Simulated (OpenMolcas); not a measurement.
**CuN2H6Br2 (cis-Cu(NH3)2Br2): a chain of runs**

We compute a single-point energy (ROHF/ANO-RCC-MB), then the excited states (CASSCF(13,7)/ANO-RCC-VDZ) of CuN2H6Br2 (cis-Cu(NH3)2Br2). 

The calculation is run with OpenMolcas 26.06.

### Step 1. The molecule

The species is CuN2H6Br2 (11 atoms), meant as a doublet with charge 0. As SMILES, `[NH3]->[Cu](<-[NH3])([Br])[Br]`. The shape comes from GFN2-xTB, which is rough for such elements, and wasn't checked as a minimum.

Bond lengths: Cu1–N2 2.175 Å, Cu1–N6 2.183 Å, Cu1–Br10 2.339 Å, Cu1–Br11 2.343 Å, N2–H3 1.014 Å, N2–H4 1.014 Å, N2–H5 1.018 Å, N6–H7 1.018 Å, N6–H8 1.014 Å, N6–H9 1.014 Å. Some angles: N2–Cu1–N6 83.0°, N2–Cu1–Br10 171.7°, N2–Cu1–Br11 88.8°, N6–Cu1–Br10 88.8°, N6–Cu1–Br11 171.8°, Br10–Cu1–Br11 99.4°, Cu1–N2–H3 113.6°, Cu1–N2–H4 115.2°, Cu1–N2–H5 102.4°, Cu1–N6–H7 102.4°.

### Step 2. The energy at ROHF/ANO-RCC-MB (DKH2) (run 1)

The input, step1.inp:

```
* Br2CuH6N2 Hartree-Fock

&GATEWAY
 BASISSET
 Cu.ANO-RCC-MB....
 Cu1 -0.734410 -0.731010 -0.001510 angstrom
 End of Basis
 BASISSET
 N.ANO-RCC-MB....
 N2 1.437460 -0.605480 -0.003420 angstrom
 N6 -0.592140 1.447270 0.003990 angstrom
 End of Basis
 BASISSET
 H.ANO-RCC-MB....
 H3 1.823100 -0.221990 0.852390 angstrom
 H4 1.840140 -0.113970 -0.793840 angstrom
 H5 1.713430 -1.583940 -0.062180 angstrom
 H7 -1.566980 1.730510 0.084810 angstrom
 H8 -0.225580 1.831480 -0.860000 angstrom
 H9 -0.078650 1.843780 0.783270 angstrom
 End of Basis
 BASISSET
 Br.ANO-RCC-MB....
 Br10 -3.064220 -0.529610 -0.006520 angstrom
 Br11 -0.552160 -3.067040 0.003000 angstrom
 End of Basis

&SEWARD
 RELATIVISTIC=R02E00

&SCF
 UHF
 SPIN=2
 PRORBITALS=1 2

&RASSCF
 FILEORB=$Project.UnaOrb
 SPIN=2
 NACTEL=1 0 0
 INACTIVE=59
 RAS2=1
 OUTORBITALS=Canonical
 ORBLISTING=Nothing
```

The run is started by

```
export MOLCAS_MEM=1860
pymolcas step1.inp > step1.log
```

Standard output:

```text
--- Start Module: gateway ---
[...]
--- Stop Module: gateway /rc=_RC_ALL_IS_WELL_ ---
[...]
      Basis functions           70
[...]
--- Start Module: scf ---
[...]
       Convergence after  19 Iterations
[...]
::    Total SCF energy                              -6974.1442402366
[...]
      Total spin, S                                     0.5011840848
[...]
--- Stop Module: scf /rc=_RC_ALL_IS_WELL_ ---
[...]
--- Start Module: rasscf ---
[...]
      Number of active orbitals                  1
[...]
      Spin quantum number                      0.5
[...]
      Active orbitals                            1
[...]
      Number of CSFs                             1
[...]
      Number of root(s) required                 1
[...]
      Convergence after  9 iterations
[...]
      printout of CI-coefficients larger than  0.05 for root  1
      energy=   -6974.143798
      conf/sym  1     Coeff  Weight
             1  u   1.00000 1.00000
      Natural orbitals and occupation numbers for root  1
      sym 1:   1.000000
      ************************************************************************************************************************
      *                                                    Final results                                                     *
[...]
::    RASSCF root number  1 Total energy:  -6974.14379786
[...]
      Total electronic charge=  119.000000
      Total            charge=   -0.000000
[...]
      Dipole Moment (debye):
      Origin of the operator (angstrom)=   -1.2411   -1.2344   -0.0014
                   X=  9.6600E+00               Y=  9.5920E+00               Z=  1.0261E-02           Total=  1.3613E+01
      Quadrupole Moment (debye*angstrom):
[...]
--- Stop Module: rasscf /rc=_RC_ALL_IS_WELL_ ---
[...]
```

It took 31 s on 1 thread of AMD EPYC 7B13 (Zen 3), shared host; peak memory 0.42 GiB.

### Step 3. The excited states at CASSCF(13,7)/ANO-RCC-VDZ (DKH2, RICD fitting, 5 states averaged) (run 2)

The input, step2.inp:

```
&GATEWAY
 BasisSet
 Cu.ANO-RCC-MB....
 Cu1 -0.734410 -0.731010 -0.001510 angstrom
 End of Basis
 BasisSet
 N.ANO-RCC-MB....
 N2 1.437460 -0.605480 -0.003420 angstrom
 N6 -0.592140 1.447270 0.003990 angstrom
 End of Basis
 BasisSet
 H.ANO-RCC-MB....
 H3 1.823100 -0.221990 0.852390 angstrom
 H4 1.840140 -0.113970 -0.793840 angstrom
 H5 1.713430 -1.583940 -0.062180 angstrom
 H7 -1.566980 1.730510 0.084810 angstrom
 H8 -0.225580 1.831480 -0.860000 angstrom
 H9 -0.078650 1.843780 0.783270 angstrom
 End of Basis
 BasisSet
 Br.ANO-RCC-MB....
 Br10 -3.064220 -0.529610 -0.006520 angstrom
 Br11 -0.552160 -3.067040 0.003000 angstrom
 End of Basis

&SEWARD
 Relativistic=R02E00

&RASSCF
 FileOrb=$CurrDir/step1.RasOrb
 Alter=5
 1 44 55
 1 45 56
 1 46 57
 1 47 58
 1 48 59
 Spin=2
 Nactel=13 0 0
 Inactive=53
 Ras2=7
 CIRoot=5 5 1
 OrbListing=Nothing
>>> COPY $Project.RunFile RUNFIL1
>>> COPY $Project.RasOrb INPORB

&GATEWAY
 BasisSet
 Cu.ANO-RCC-VDZ....
 Cu1 -0.734410 -0.731010 -0.001510 angstrom
 End of Basis
 BasisSet
 N.ANO-RCC-VDZ....
 N2 1.437460 -0.605480 -0.003420 angstrom
 N6 -0.592140 1.447270 0.003990 angstrom
 End of Basis
 BasisSet
 H.ANO-RCC-VDZ....
 H3 1.823100 -0.221990 0.852390 angstrom
 H4 1.840140 -0.113970 -0.793840 angstrom
 H5 1.713430 -1.583940 -0.062180 angstrom
 H7 -1.566980 1.730510 0.084810 angstrom
 H8 -0.225580 1.831480 -0.860000 angstrom
 H9 -0.078650 1.843780 0.783270 angstrom
 End of Basis
 BasisSet
 Br.ANO-RCC-VDZ....
 Br10 -3.064220 -0.529610 -0.006520 angstrom
 Br11 -0.552160 -3.067040 0.003000 angstrom
 End of Basis
 RICD

&SEWARD
 Relativistic=R02E00
>>> COPY $Project.RunFile RUNFIL2

&EXPBAS

&RASSCF
 FileOrb=$Project.ExpOrb
 Spin=2
 Nactel=13 0 0
 Inactive=53
 Ras2=7
 CIRoot=5 5 1
 OrbListing=Nothing
```

The run is started by

```
export MOLCAS_MEM=1860
pymolcas step2.inp > step2.log
```

Standard output:

```text
--- Start Module: gateway ---

                                              &GATEWAY

                       available to each process: 1.9 GB of memory, 1 thread

++    Symmetry information:
      ---------------------

                    Character Table for C1

                             E
                    a        1  x, y, xy, Rz, z, xz, Ry, yz, Rx, I
--

++    Basis set information:
      ----------------------

      Basis set label: CU.ANO-RCC...4S3P1D.

      Electronic valence basis set:
      ------------------
      Associated Effective Charge  29.000000 au
      Associated Actual Charge     29.000000 au
      Nuclear Model: Point charge

      Shell  nPrim  nBasis  Cartesian Spherical Contaminant
         s      21       4        X
         p      15       3        X
         d      10       1                 X

      Basis set label: N.ANO-RCC...2S1P.

      Electronic valence basis set:
      ------------------
      Associated Effective Charge   7.000000 au
      Associated Actual Charge      7.000000 au
      Nuclear Model: Point charge

      Shell  nPrim  nBasis  Cartesian Spherical Contaminant
         s      14       2        X
         p       9       1        X

      Basis set label: H.ANO-RCC...1S.

[... 290 lines left out ...]
      Natural orbitals and occupation numbers for root  3
[... 1010 lines left out ...]
      weights                                0.200 0.200 0.200 0.200 0.200
[... 128 lines left out ...]
 ###    WARNING: Large orbital rotation.                                     ###
[... 85 lines left out ...]
      Molecular orbital  53 of symmetry 1 MO space 1  weight is    0.481854
[... 82 lines left out ...]
 ###    WARNING: Large orbital rotation.                                     ###
[... 81 lines left out ...]
      Molecular orbital  53 of symmetry 1 MO space 1  weight is    0.444313
[... 82 lines left out ...]
 ###    WARNING: Large orbital rotation.                                     ###
[... 81 lines left out ...]
      Molecular orbital  53 of symmetry 1 MO space 1  weight is    0.434171
[... 82 lines left out ...]
 ###    WARNING: Large orbital rotation.                                     ###
[... 83 lines left out ...]
      conf/sym  1111111     Coeff  Weight
[... 651 lines left out ...]
      Dipole Moment (debye):
[... 107 lines left out ...]
--

      Average orbitals are written to the RASORB file
      Natural orbitals for root   1 are written to the RASORB.1 file
      Natural orbitals for root   2 are written to the RASORB.2 file
      Natural orbitals for root   3 are written to the RASORB.3 file
      Natural orbitals for root   4 are written to the RASORB.4 file
      Natural orbitals for root   5 are written to the RASORB.5 file
      Spin density orbitals for root   1 are written to the SPDORB.1 file
      Spin density orbitals for root   2 are written to the SPDORB.2 file
      Spin density orbitals for root   3 are written to the SPDORB.3 file
      Spin density orbitals for root   4 are written to the SPDORB.4 file
      Spin density orbitals for root   5 are written to the SPDORB.5 file

--- Stop Module: rasscf /rc=_RC_NOT_CONVERGED_ ---
           step2.RasOrb step2.RasOrb.4 step2.RasOrb.2 step2.RasOrb.1 step2.RasOrb.5 step2.RasOrb.3 step2.rasscf.h5 step2.SpdOrb.1 step2.SpdOrb.3 step2.SpdOrb.4 step2.SpdOrb.5
           step2.SpdOrb.2 xmldump
--- Module rasscf spent 1 minute 20 seconds ---

.#######################.
.# Convergence problem #.
.#######################.

    Timing: Wall=119.35 User=109.14 System=9.51
```

Run time: 2 min. Hardware: 1 thread of AMD EPYC 7B13 (Zen 3), shared host; peak memory 0.42 GiB.

The run stopped without converging.

### Step 4. What came out

| quantity | value |
| --- | --- |
| run 1, ROHF/ANO-RCC-MB: total energy | -6974.14380 Eh |
| run 1, ROHF/ANO-RCC-MB: dipole moment | 13.61 D |
| run 2, CASSCF(13,7)/ANO-RCC-VDZ | no result (not converged) |

In words: 1 of the 2 runs did not end normally.
